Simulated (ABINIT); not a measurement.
Something may be wrong with this ABINIT 10.8.3 (patched build) calculation of BIr.

The input run.abi:

```
pp_dirpath "./"
pseudos "B.GGA_PBE-JTH.xml, Ir.GGA_PBE-JTH.xml"

acell 3*1.0
rprim
     5.1701583961     0.0000000000     0.0000000000
     0.0000000000     5.1701583961     0.0000000000
     0.0000000000     0.0000000000     5.1701583961
ntypat 2
znucl 5 77
natom 2
typat 1 2
xcart
     1.3679650000     1.3679650000     1.3679650000
     0.0000000000     0.0000000000     0.0000000000 Angstrom

pawecutdg 32.0
pawxcdev 0

kptopt 1
ngkpt 10 10 10
nshiftk 1
shiftk 0.0 0.0 0.0

ixc 11

nband 13
occopt 3
tsmear 0.05 eV

nstep 75
tolvrs 1.0e-9

iomode 3
prtwf 0
prtden 0
prteig 0
prtebands 0
enunit 2

ecutt 16.0
```

Potentials or basis: JTH PAW PBE v2.0.

The run is started by

```console
$ abinit run.abi > log 2>&1
```

run.abo:

```text
.Version 10.8.3 of ABINIT
 Symmetries : space group Pm -3 m (#221); Bravais cP (primitive cubic)
================================================================================
 Values of the parameters that define the memory need of the present run
     intxc =       0    ionmov =       0      iscf =      17    lmnmax =      18
     lnmax =       6     mgfft =      18  mpssoang =       3    mqgrid =    3001
     natom =       2  nloc_mem =       2    nspden =       1   nspinor =       1
    nsppol =       1      nsym =      48    n1xccc =       1    ntypat =       2
    occopt =       3   xclevel =       2
       mpw =         292          nfft =        5832          nkpt =          56
[... 49 lines left out ...]
            znucl        5.00000   77.00000

================================================================================

 chkinp: Checking input parameters for consistency.

--- !ERROR
message: |
    Found token: `ECUTT` in the input file.
    This name is not one of the registered input variable names (see
    Action: check your input file. Perhaps you mistyped the input variable,
    or specified "img", although this was not permitted for this input variable.
...
```

Q: How did it end, and where is the flaw?

A: The input was rejected before any iteration. The input holds a flaw that was put in on purpose: misspelt keyword (ecutt = 16).

Time and hardware: the PBE single point behind this (2 atoms in its input) lasted 0.13 s of wall time on one thread of AMD EPYC 9R45 (Zen 5). The host was shared, so the time is rough.
